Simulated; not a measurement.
# CaC2: from a guess to a relaxed structure

Aim: relax a trial structure of CaC2 and see where it ends, then test the end with a random kick.

Program: an electronic-structure code. Level of theory: DFT PBE, scalar-relativistic, plane waves, PAW. These are calculated values, not measurements.

## 1. The structure to begin with

Symmetry: P-6m2, No. 187, hexagonal system. The conventional cell has a = 3.348 Å, b = 3.348 Å, c = 5.278 Å, α = 90.00°, β = 90.00°, γ = 120.00°. Ca (site symmetry -6m2) is surrounded by 6 C at 2.42 Å. C (site symmetry 3m) is surrounded by 1 C at 2.37 Å and 3 Ca at 2.42 Å.

Coordinates:

```xyz
3
Lattice="3.3484 0.0000 0.0000 -1.6742 2.8998 0.0000 0.0000 0.0000 5.2784" Properties=species:S:1:pos:R:3 pbc="T T T"
Ca    0.0000    0.0000    0.0000
C     1.6742    0.9666    3.8266
C     1.6742    0.9666    1.4517
```

The cell is invented: 4-, 6-connected net, elements by coordination (P-6m2, No. 187). Lengths come from tabulated atomic sizes and are only a guess.

## 2. A first look at the guess

input.yaml reads:

```yaml
crystal:
  lattice:
    - [3.34840083, 0.0, 0.0]
    - [-1.67420042, 2.89980018, 0.0]
    - [0.0, 0.0, 5.27836016]
  atoms:
    - { symbol: Ca, position: [0.0, 0.0, 0.0] }
    - { symbol: C, position: [0.66666667, 0.33333333, 0.7249647] }
    - { symbol: C, position: [0.66666667, 0.33333333, 0.2750353] }
basis:
  ecutwfc: 420
kpoints:
  mp_grid: { grid: [6, 6, 4] }
hamiltonian:
  xc: pbe
scf:
  occupations: { method: gaussian, width: 0.1 }
  lower_state_search: "off"
output:
  forces: true
  stress: true
  eigenvalues: true
```

Run with:

```sh
$ dft run input.yaml --threads 1 --pin off --max-ram 2048MiB --backend cpu --events-out ev --progress --plain --runs-dir out
```

Standard output, shortened:

```text
[...]
SCF converged after 7 iterations
Free energy (F): -2309.654000 eV
[...]
E sigma→0 (E₀):  -2309.642321 eV
Entropy (-TS):   -0.023358 eV (-7.786 meV/atom)
Fermi energy:    4.671902 eV
[...]
--- Forces (eV/Å), atoms counted from 1 ---
  atom   1  Ca     0.00000000     0.00000000     0.00000000
  atom   2  C     -0.00000000     0.00000000    -4.08285779
  atom   3  C     -0.00000000     0.00000000     4.08285779
[...]
--- Stress (GPa, compression-positive) ---
        7.354602      -0.000000       0.000000
       -0.000000       7.354602       0.000000
        0.000000       0.000000     -14.544815
  P = ⅓ Tr σ = 0.0548 GPa (0.548 kbar)
--- Band table (eV; the first three rows and the last of 21) ---
  k-point 0: bands = ["-34.2165", "-15.4066", "-15.1058", "-15.1058", "-5.5168", "-2.7460", "1.5807", "5.0370", "5.0370", "6.1935", "6.1935", "8.3921", "10.0160"]
[...]
```

Wall time 1.5 s (1 thread of Arm Neoverse V2, shared host); peak memory 0.28 GiB.

Read-out: pressure 0.1 GPa, largest force 4.08 eV/Å, gap on this mesh none (metal). A cheap, loose relaxation comes first.

## 3. Rough relaxation on the coarse mesh

Edit input.yaml of step 2 so:

```diff
@@ -22 +22,6 @@
   eigenvalues: true
+relax:
+  adjacent_minimum: "off"
+  f_tol: 0.04
+  max_steps: 70
+  cell: { stress_tol: 0.4 }
```

Run with:

```sh
$ dft run input.yaml --threads 1 --pin off --max-ram 2048MiB --backend cpu --events-out ev --progress --plain --runs-dir out
```

Standard output:

```text
Warning: RAYON_NUM_THREADS=1 ignored (pool sized by the plan → 1); use --threads N
Engine: dft, aarch64-unknown-linux-gnu
Pseudopotentials: kind: paw
Pseudopotential: Ca, paw, valence charge 10, recommended cutoff 420 eV (normal), Ca.paw
Pseudopotential: C, paw, valence charge 4, recommended cutoff 420 eV (normal), C.paw
Functional definition: PBE
  parameter kappa = 0.804
  parameter beta = 0.06672455060314922
  exchange = pbe_x(kappa = kappa, mu = beta*pi^2/3)
  correlation = pbe_c(beta = beta)
Crystal: 3 atoms, lattice volume = 51.251 Å³
Basis set: ecut = 420 eV, 989 PW (Γ), exchange–correlation on 48×48×72 points (8 copies of the dense FFT grid, shifted against one another)
Bands: 13, of which v1, the nominal top of the filled ones, is band 9 counted from 1 (8 counted from 0)
Symmetry: 12 space group operations
Space group: P-6m2 (ITA 187), of the structure as read, at distance tolerance 3.7e-5 Å
k-points: 21 of 144 (time reversal used)
Non-local potential: Ca, projectors of the file, l = 0: 3, l = 1: 2, l = 2: 2
Non-local potential: C, projectors of the file, l = 0: 2, l = 1: 2, l = 2: 1
PAW form: soft (Blöchl's): semilocal exchange-correlation on the pseudo side does not see the compensation charge
PAW one-centre angular grid: Ca, 110 points (default); XC on 64 Gauss nodes
PAW one-centre angular grid: C, 110 points (default); XC on 64 Gauss nodes
Initial density: superposition of atomic densities (neutral atoms: chi_scale 0, normalization atom), corrected by the library's trained network
Initial wavefunctions: pseudopotential atomic-orbital guess
Functional: x = pbe(κ = 0.804, μ = 0.2195149727645171), c = pbe(β = 0.06672455060314922)
SCF iter   1: F=—  HF=-2309.653946 eV  |F-HF|=—  |Δ(HF+E_count)|=         —  Δρ=4.42e-3  dr2=9.84e-3  ethr=1.77e-3  ⟨swp⟩=6.4  Hψ=1821  notcnv=0
preconditioner: auto → none  [metal: Δε(μ)=0.019 eV  Ē_g=12.009 eV  σ=0.100 eV  W_gap=0.11  n_scr=8 (ndim 8)  ℏωp=20.7 eV  f_vac=0.000  D(μ)=4.62/eV (n_scr^D=54)  sad-step TF]
SCF iter   2: F=—  HF=-2309.653679 eV  |F-HF|=—  |Δ(HF+E_count)|=   2.68e-4  Δρ=2.06e-3  dr2=1.69e-3  ethr=5.47e-5  ⟨swp⟩=1.2  Hψ=450  notcnv=0
SCF iter   3: F=—  HF=-2309.654098 eV  |F-HF|=—  |Δ(HF+E_count)|=   4.20e-4  Δρ=5.74e-4  dr2=5.16e-4  ethr=9.42e-6  ⟨swp⟩=2.9  Hψ=386  notcnv=0
SCF iter   4: F=—  HF=-2309.653994 eV  |F-HF|=—  |Δ(HF+E_count)|=   1.04e-4  Δρ=1.69e-4  dr2=1.58e-5  ethr=2.87e-6  ⟨swp⟩=1.9  Hψ=329  notcnv=0
SCF iter   5: F=—  HF=-2309.654000 eV  |F-HF|=—  |Δ(HF+E_count)|=   6.03e-6  Δρ=4.67e-5  dr2=1.27e-6  ethr=8.79e-8  ⟨swp⟩=2.1  Hψ=382  notcnv=0
SCF iter   6: F=—  HF=-2309.654000 eV  |F-HF|=—  |Δ(HF+E_count)|=   3.38e-8  Δρ=1.22e-5  dr2=1.60e-7  ethr=7.06e-9  ⟨swp⟩=2.2  Hψ=357  notcnv=0
SCF iter   7: F=-2309.654000 eV  HF=-2309.654000 eV  |F-HF|=3.04e-9  |Δ(HF+E_count)|=   3.30e-8  Δρ=2.07e-6  dr2=4.06e-9  ethr=5.56e-10  ⟨swp⟩=4.5  Hψ=870  notcnv=0
SCF 1 converged in 7 iterations: F = -2309.654000 eV  dr2 = 4.06e-9
relax step   1: F+E_penalty+E_count = -2309.65400022 eV  Δ(F+E_penalty+E_count) = +0.000e0 eV  max|allowed force component| = 4.083e0 eV/Å  Δτ_max = 0.0000 Å  P = +0.055 GPa  Ω = 51.251 Å³  (7 SCF iters, dr2 threshold 1.00e-7 eV, accepted)
Crystal: 3 atoms, lattice volume = 50.438 Å³
Basis set: ecut = 420 eV, 977 PW (Γ), exchange–correlation on 48×48×72 points (8 copies of the dense FFT grid, shifted against one another)
Initial density: handed on by an earlier stage of this run
Initial wavefunctions: those handed on with the density
iter 1 solved again at ethr=1.45e-3 eV; its pass at ethr=3.10e-3 eV (dr2=2.61e-1 eV) is discarded
SCF iter   1: F=—  HF=-2311.939211 eV  |F-HF|=—  |Δ(HF+E_count)|=         —  Δρ=2.30e-2  dr2=2.63e-1  ethr=1.45e-3  ⟨swp⟩=1.0  Hψ=2087  notcnv=0
preconditioner: auto → none  [metal: Δε(μ)=0.020 eV  Ē_g=12.870 eV  σ=0.100 eV  W_gap=0.11  n_scr=8 (ndim 8)  ℏωp=20.9 eV  f_vac=0.000  D(μ)=5.39/eV (n_scr^D=72)]
SCF iter   2: F=—  HF=-2311.874015 eV  |F-HF|=—  |Δ(HF+E_count)|=   6.52e-2  Δρ=7.86e-3  dr2=2.86e-2  ethr=1.45e-3  ⟨swp⟩=2.2  Hψ=450  notcnv=0
SCF iter   3: F=—  HF=-2311.868270 eV  |F-HF|=—  |Δ(HF+E_count)|=   5.74e-3  Δρ=3.46e-3  dr2=6.05e-3  ethr=1.59e-4  ⟨swp⟩=2.0  Hψ=426  notcnv=0
SCF iter   4: F=—  HF=-2311.867295 eV  |F-HF|=—  |Δ(HF+E_count)|=   9.75e-4  Δρ=1.23e-3  dr2=2.70e-4  ethr=3.36e-5  ⟨swp⟩=2.0  Hψ=334  notcnv=0
SCF iter   5: F=—  HF=-2311.867324 eV  |F-HF|=—  |Δ(HF+E_count)|=   2.86e-5  Δρ=1.54e-4  dr2=4.23e-6  ethr=1.50e-6  ⟨swp⟩=1.1  Hψ=283  notcnv=0
SCF iter   6: F=-2311.867326 eV  HF=-2311.867326 eV  |F-HF|=5.09e-8  |Δ(HF+E_count)|=   1.59e-6  Δρ=2.07e-5  dr2=7.31e-8  ethr=1.67e-9  ⟨swp⟩=6.4  Hψ=1380  notcnv=0
SCF 2 converged in 6 iterations: F = -2311.867326 eV  dr2 = 7.31e-8
relax step   2: F+E_penalty+E_count = -2311.86732571 eV  Δ(F+E_penalty+E_count) = -2.213e0 eV  max|allowed force component| = 6.639e0 eV/Å  Δτ_max = 0.1950 Å  P = -9.203 GPa  Ω = 50.438 Å³  energy of the carried Pulay correction = +9.536e-4 eV  (6 SCF iters, dr2 threshold 3.00e-7 eV, accepted)
Crystal: 3 atoms, lattice volume = 49.343 Å³
Basis set: ecut = 420 eV, 953 PW (Γ), exchange–correlation on 48×48×72 points (8 copies of the dense FFT grid, shifted against one another)
SCF iter   1: F=—  HF=-2316.008763 eV  |F-HF|=—  |Δ(HF+E_count)|=         —  Δρ=4.19e-2  dr2=1.55e0  ethr=3.10e-3  ⟨swp⟩=6.7  Hψ=1738  notcnv=0
preconditioner: auto → none  [insulator: Δε(μ)=0.540 eV  Ē_g=14.073 eV  σ=0.100 eV  W_gap=1.00  n_scr=8 (ndim 8)  ℏωp=21.1 eV  f_vac=0.000  D(μ)=0.00/eV (n_scr^D=0)  ε∞_Penn≈3.3]
SCF iter   2: F=—  HF=-2315.603657 eV  |F-HF|=—  |Δ(HF+E_count)|=   4.05e-1  Δρ=1.23e-2  dr2=1.73e-1  ethr=3.10e-3  ⟨swp⟩=2.4  Hψ=629  notcnv=0
SCF iter   3: F=—  HF=-2315.564279 eV  |F-HF|=—  |Δ(HF+E_count)|=   3.94e-2  Δρ=5.47e-3  dr2=1.41e-2  ethr=9.63e-4  ⟨swp⟩=2.3  Hψ=447  notcnv=0
SCF iter   4: F=—  HF=-2315.563184 eV  |F-HF|=—  |Δ(HF+E_count)|=   1.10e-3  Δρ=1.44e-3  dr2=5.11e-4  ethr=7.83e-5  ⟨swp⟩=2.0  Hψ=399  notcnv=0
SCF iter   5: F=—  HF=-2315.563490 eV  |F-HF|=—  |Δ(HF+E_count)|=   3.07e-4  Δρ=2.94e-4  dr2=4.77e-5  ethr=2.84e-6  ⟨swp⟩=2.1  Hψ=373  notcnv=0
SCF iter   6: F=—  HF=-2315.563494 eV  |F-HF|=—  |Δ(HF+E_count)|=   3.82e-6  Δρ=8.07e-5  dr2=7.43e-6  ethr=2.65e-7  ⟨swp⟩=2.1  Hψ=347  notcnv=0
SCF iter   7: F=-2315.563494 eV  HF=-2315.563494 eV  |F-HF|=5.09e-9  |Δ(HF+E_count)|=   5.70e-7  Δρ=7.43e-6  dr2=3.63e-8  ethr=1.67e-9  ⟨swp⟩=4.1  Hψ=1355  notcnv=0
SCF 3 converged in 7 iterations: F = -2315.563494 eV  dr2 = 3.63e-8
relax step   3: F+E_penalty+E_count = -2315.56349372 eV  Δ(F+E_penalty+E_count) = -3.696e0 eV  max|allowed force component| = 9.446e0 eV/Å  Δτ_max = 0.1902 Å  P = -12.956 GPa  Ω = 49.343 Å³  energy of the carried Pulay correction = +2.261e-3 eV  (7 SCF iters, dr2 threshold 3.00e-7 eV, accepted)
[... from here on, the SCF cycles and remarks between the steps are left out ...]
relax step   4: F+E_penalty+E_count = -2316.31109040 eV  Δ(F+E_penalty+E_count) = -7.476e-1 eV  max|allowed force component| = 1.803e1 eV/Å  Δτ_max = 0.1950 Å  P = +19.572 GPa  Ω = 48.212 Å³  energy of the carried Pulay correction = +3.643e-3 eV  (7 SCF iters, dr2 threshold 3.00e-7 eV, accepted)
relax step   5: F+E_penalty+E_count = -2317.59154315 eV  Δ(F+E_penalty+E_count) = -1.280e0 eV  max|allowed force component| = 5.348e0 eV/Å  Δτ_max = 0.1651 Å  P = -4.046 GPa  Ω = 48.248 Å³  energy of the carried Pulay correction = +3.599e-3 eV  (6 SCF iters, dr2 threshold 3.00e-7 eV, accepted)
relax step   6: F+E_penalty+E_count = -2317.96127073 eV  Δ(F+E_penalty+E_count) = -3.697e-1 eV  max|allowed force component| = 1.091e0 eV/Å  Δτ_max = 0.0014 Å  P = +1.739 GPa  Ω = 49.171 Å³  energy of the carried Pulay correction = +2.469e-3 eV  (6 SCF iters, dr2 threshold 3.00e-7 eV, accepted)
relax step   7: F+E_penalty+E_count = -2317.98343377 eV  Δ(F+E_penalty+E_count) = -2.216e-2 eV  max|allowed force component| = 6.474e-2 eV/Å  Δτ_max = 0.0133 Å  P = +1.048 GPa  Ω = 50.471 Å³  energy of the carried Pulay correction = +9.142e-4 eV  (5 SCF iters, dr2 threshold 3.00e-7 eV, accepted)
relax step   8: F+E_penalty+E_count = -2317.98560120 eV  Δ(F+E_penalty+E_count) = -2.167e-3 eV  max|allowed force component| = 9.963e-3 eV/Å  Δτ_max = 0.0037 Å  P = +0.219 GPa  Ω = 51.184 Å³  energy of the carried Pulay correction = +7.867e-5 eV  (5 SCF iters, dr2 threshold 3.00e-7 eV, accepted)
relax step   9: F+E_penalty+E_count = -2318.00457805 eV  Δ(F+E_penalty+E_count) = -1.898e-2 eV  max|allowed force component| = 8.345e-3 eV/Å  Δτ_max = 0.0000 Å  P = +0.598 GPa  Ω = 51.184 Å³  stress off target by 8.32e-1 GPa  SCF on the basis re-selected at this cell (its energy is not comparable with the rows above)  (6 SCF iters)
relax step  10: F+E_penalty+E_count = -2318.00553024 eV  Δ(F+E_penalty+E_count) = -9.522e-4 eV  max|allowed force component| = 3.960e-2 eV/Å  Δτ_max = 0.0000 Å  P = +0.106 GPa  Ω = 51.769 Å³  energy of the carried Pulay correction = -7.612e-4 eV  (5 SCF iters, dr2 threshold 3.00e-7 eV, accepted)
iter 1 solved again at ethr=1.58e-6 eV; its pass at ethr=3.10e-3 eV (dr2=2.84e-4 eV) is discarded
SCF iter   1: F=—  HF=-2318.006448 eV  |F-HF|=—  |Δ(HF+E_count)|=         —  Δρ=5.09e-5  dr2=2.41e-7  ethr=1.58e-6  ⟨swp⟩=2.9  Hψ=2454  notcnv=0
eigensolver tolerance schedule: the retry pair's looser diagonalisation over-reported the residual by 1176.45 of it (diagonalisation noise at 1.49 of the residual, at the tolerance the schedule requests for it); recorded, not acted on — ethr = c·dr2/N_el stays at c = 1.0e-1
preconditioner: auto → none  [insulator: Δε(μ)=2.095 eV  Ē_g=14.878 eV  σ=0.100 eV  W_gap=1.00  n_scr=8 (ndim 8)  ℏωp=20.6 eV  f_vac=0.014  D(μ)=0.00/eV (n_scr^D=0)  ε∞_Penn≈2.9]
SCF iter   2: F=—  HF=-2318.006445 eV  |F-HF|=—  |Δ(HF+E_count)|=   3.17e-6  Δρ=2.48e-5  dr2=6.71e-8  ethr=1.34e-9  ⟨swp⟩=3.2  Hψ=511  notcnv=0
SCF iter   3: F=—  HF=-2318.006446 eV  |F-HF|=—  |Δ(HF+E_count)|=   2.91e-7  Δρ=1.09e-5  dr2=1.18e-8  ethr=3.73e-10  ⟨swp⟩=2.0  Hψ=357  notcnv=0
SCF iter   4: F=-2318.006446 eV  HF=-2318.006446 eV  |F-HF|=3.69e-10  |Δ(HF+E_count)|=   6.88e-8  Δρ=8.44e-7  dr2=1.15e-10  ethr=1.07e-11  ⟨swp⟩=3.4  Hψ=1204  notcnv=0
SCF 11 converged in 4 iterations: F = -2318.006446 eV  dr2 = 1.15e-10
relax step  11: F+E_penalty+E_count = -2318.00644564 eV  Δ(F+E_penalty+E_count) = -9.154e-4 eV  max|allowed force component| = 3.890e-2 eV/Å  Δτ_max = 0.0000 Å  P = +0.131 GPa  Ω = 51.769 Å³  stress off target by 1.46e-1 GPa  SCF on the basis re-selected at this cell (its energy is not comparable with the rows above)  (4 SCF iters)
basis re-selected at this cell: Δ(F+E_penalty+E_count) = -9.154e-4 eV, ΔP = +0.025 GPa vs the last step (what re-selecting the basis moved, of the pressure what is left beyond the Pulay correction that the steps carried, after the strain that the cell walked since its last selection, with what the two solves' SCF thresholds leave and, on support functions, any second-order correction that the steps lacked; it is no measure of the basis error at this ecutwfc). This SCF's stress stands 1.46e-1 GPa from its target on what of the cell is left free (relax.cell.stress_tol is 4.00e-1 GPa) and its largest allowed force component is 3.89e-2 eV/Å (relax.f_tol is 4.00e-2 eV/Å): within both
SCF converged after 4 iterations
Free energy (F): -2318.006446 eV
Harris-Foulkes:  -2318.006446 eV  (|F-HF|=3.69e-10)
Internal energy: -2318.006446 eV  (E = F + TS)
E sigma→0 (E₀):  -2318.006446 eV
Fermi energy:    5.246894 eV
--- Per-component energies (eV) ---
  E_band       = -164.158581
  E_kinetic    = 451.029491
  E_local      = -1015.626226  (includes V_loc(G=0)·N_el)
  E_nonlocal   = 119.821023
  E_hartree    = 322.748823
  E_xc         = -231.874020
  E_vxc        = -287.998842  (∫ρ·V_xc dr)
  E_paw        = -1056.061303  (= ΣΔE_a)
  E_vpaw       = -76.881511  (= ΣTr[D̂ρ^β])
  E_aug_tail   = 0.000006  (compensation charges beyond the density's cutoff)
  E_ewald      = -908.044239
  E_smearing   = -0.000000  (= −TS)
  E_closure    = 0.000000  (closes the sum)
  Σ components = -2318.006446   (vs F -2318.006446, Δ=0.00e0)
--- Forces (eV/Å), atoms counted from 1 ---
  atom   1  Ca    -0.00000000     0.00000000    -0.00000000
  atom   2  C      0.00000000     0.00000000     0.03889778
  atom   3  C      0.00000000     0.00000000    -0.03889778
  max |Σ_I F_I| component: 8.04e-17 eV/Å
--- Stress (GPa, compression-positive) ---
        0.146487       0.000000      -0.000000
        0.000000       0.146487       0.000000
       -0.000000       0.000000       0.100010
  P = ⅓ Tr σ = 0.1310 GPa (1.310 kbar)
--- Band table (eV; the first three rows and the last of 21) ---
  k-point 0: bands = ["-35.1507", "-16.1209", "-16.0984", "-16.0984", "-8.0002", "1.2710", "1.3440", "3.5822", "3.5822", "8.5057", "9.3482", "9.3482", "9.9381"]
  k-point 1: bands = ["-35.1501", "-16.1422", "-16.0973", "-16.0973", "-7.8914", "-0.3012", "3.1826", "3.6822", "3.6822", "8.3900", "8.3900", "8.8309", "10.5699"]
  k-point 2: bands = ["-35.1496", "-16.1633", "-16.0962", "-16.0962", "-7.7767", "-0.9450", "3.7918", "3.7918", "4.1503", "7.8799", "7.8799", "9.0836", "10.5426"]
  k-point 20: bands = ["-35.1267", "-16.2555", "-16.2292", "-16.1005", "-7.5577", "0.1500", "2.1760", "2.7654", "4.0773", "7.1175", "8.0838", "10.3689", "10.8461"]
--- Relaxed structure (9 steps of the walk, 9 accepted, 2 SCFs on fresh bases) ---
  F+E_penalty+E_count = -2318.00644564 eV   max|allowed force component| = 3.890e-2 eV/Å   (the final SCF, on the basis selected at the relaxed cell)
  cell:  # Å, volume = 51.7692 Å³
    - [3.702540577778576, 3.192065256128756e-9, 0.0]
    - [-1.8512702916536976, 3.2064941973029275, 0.0]
    - [0.0, 0.0, 4.360551390389198]
  atoms:
    - { symbol: Ca, position: [3.289549685743081e-17, 3.700743442989875e-17, 0.0] }
    - { symbol: C, position: [0.6666666666666667, 0.33333333333333337, 0.6433561420041046] }
    - { symbol: C, position: [0.6666666666666667, 0.33333333333333337, 0.3566438579958953] }
```

Wall time 15 s (1 thread of Arm Neoverse V2, shared host); peak memory 0.29 GiB.

Step by step:

| step | E - E(step 1) (eV/cell) | largest force component (eV/Å) | pressure (GPa) | volume (Å³) |
| --- | --- | --- | --- | --- |
| 1 | 0.0000 | 4.0829 | 0.05 | 51.25 |
| 2 | -2.2133 | 6.6388 | -9.20 | 50.44 |
| 3 | -5.9095 | 9.4455 | -12.96 | 49.34 |
| 4 | -6.6571 | 18.0300 | 19.57 | 48.21 |
| 5 | -7.9375 | 5.3479 | -4.05 | 48.25 |
| 6 | -8.3073 | 1.0912 | 1.74 | 49.17 |
| 7 | -8.3294 | 0.0647 | 1.05 | 50.47 |
| 8 | -8.3316 | 0.0100 | 0.22 | 51.18 |
| 9 | -8.3506 | 0.0083 | 0.60 | 51.18 |
| 10 | -8.3515 | 0.0396 | 0.11 | 51.77 |
| 11 | -8.3524 | 0.0389 | 0.13 | 51.77 |

Step 1 is the start. Steps 9, 11 each repeat the geometry before them on a plane-wave basis chosen anew, so the energy can jump there without any move.

|  | before | after | change |
| --- | --- | --- | --- |
| a (Å) | 3.348 | 3.703 | +10.6 % |
| b (Å) | 3.348 | 3.703 | +10.6 % |
| c (Å) | 5.278 | 4.361 | -17.4 % |
| volume (Å³/atom) | 17.08 | 17.26 | +1.0 % |
| shortest distance (Å) | 2.375 | 1.250 | -47.4 % |
| space group (0.01 Å) | P-6m2 | P-6m2 | same |

Forces and stress were held to the start's 12 operations: a distortion of lower symmetry was not tested.

## 4. Final relaxation

The end of the coarse run is made exact in the group found at a tolerance of 0.06 Å and reduced to its primitive cell.

input.yaml reads:

```yaml
crystal:
  lattice:
    - [3.7025405778, 0.0, 0.0]
    - [-1.8512702889, 3.2064941989, 0.0]
    - [0.0, 0.0, 4.3605513904]
  atoms:
    - { symbol: Ca, position: [0.0, 0.0, 0.0] }
    - { symbol: C, position: [0.6666666667, 0.3333333333, 0.643356142] }
    - { symbol: C, position: [0.6666666667, 0.3333333333, 0.356643858] }
basis:
  ecutwfc: 420
kpoints:
  mp_grid: { grid: [9, 9, 6] }
hamiltonian:
  xc: pbe
scf:
  occupations: { method: gaussian, width: 0.02 }
output:
  forces: true
  stress: true
  eigenvalues: true
relax:
  adjacent_minimum: "off"
  f_tol: 0.01
  max_steps: 80
  cell: { stress_tol: 0.05 }
```

Run with:

```sh
$ dft run input.yaml --threads 1 --pin off --max-ram 2048MiB --backend cpu --events-out ev --progress --plain --runs-dir out
```

Standard output, shortened:

```text
Warning: RAYON_NUM_THREADS=1 ignored (pool sized by the plan → 1); use --threads N
[...]
Pseudopotentials: kind: paw
Pseudopotential: Ca, paw, valence charge 10, recommended cutoff 420 eV (normal), Ca.paw
Pseudopotential: C, paw, valence charge 4, recommended cutoff 420 eV (normal), C.paw
Functional definition: PBE
[...]
Crystal: 3 atoms, lattice volume = 51.769 Å³
[...]
  F+E_penalty+E_count = -2318.00708597 eV   max|allowed force component| = 2.498e-3 eV/Å   (the final SCF, on the basis selected at the relaxed cell)
  cell:  # Å, volume = 51.8818 Å³
    - [3.707401202075978, 0.0, 0.0]
    - [-1.853700601037989, 3.210703623018762, 0.0]
    - [0.0, 0.0, 4.35858547487981]
  atoms:
    - { symbol: Ca, position: [-2.878355989888597e-17, -4.271176237092388e-34, 0.0] }
    - { symbol: C, position: [0.6666666666666665, 0.33333333333333326, 0.6434923234830572] }
    - { symbol: C, position: [0.6666666666666665, 0.33333333333333326, 0.35650767651694265] }
```

Run time: 18 s. Hardware: 1 thread of Arm Neoverse V2, shared host; peak memory 0.33 GiB.

Step by step:

| step | energy from step 1 (eV/cell) | largest force component (eV/Å) | pressure (GPa) | volume (Å³) |
| --- | --- | --- | --- | --- |
| 1 | 0.0000 | 0.0427 | 0.13 | 51.77 |
| 2 | 0.0002 | 0.0052 | 0.01 | 51.93 |
| 3 | 0.0001 | 0.0042 | -0.01 | 51.88 |
| 4 | -0.0001 | 0.0040 | -0.01 | 51.88 |
| 5 | -0.0001 | 0.0026 | 0.00 | 51.88 |
| 6 | -0.0001 | 0.0025 | 0.00 | 51.88 |

Step 1 is the start. Steps 4, 6 each repeat the geometry before them on a plane-wave basis chosen anew, so the energy can jump there without any move. Step 2 was tried and not accepted.

|  | before | after | change |
| --- | --- | --- | --- |
| a (Å) | 3.703 | 3.707 | +0.1 % |
| b (Å) | 3.703 | 3.707 | +0.1 % |
| c (Å) | 4.361 | 4.359 | 0.0 % |
| volume (Å³/atom) | 17.26 | 17.29 | +0.2 % |
| shortest distance (Å) | 1.250 | 1.251 | 0.0 % |
| space group (0.01 Å) | P-6m2 | P-6m2 | same |

Forces and stress were held to the start's 12 operations: a distortion of lower symmetry was not tested.

(Part 1 of 4 ends here.)
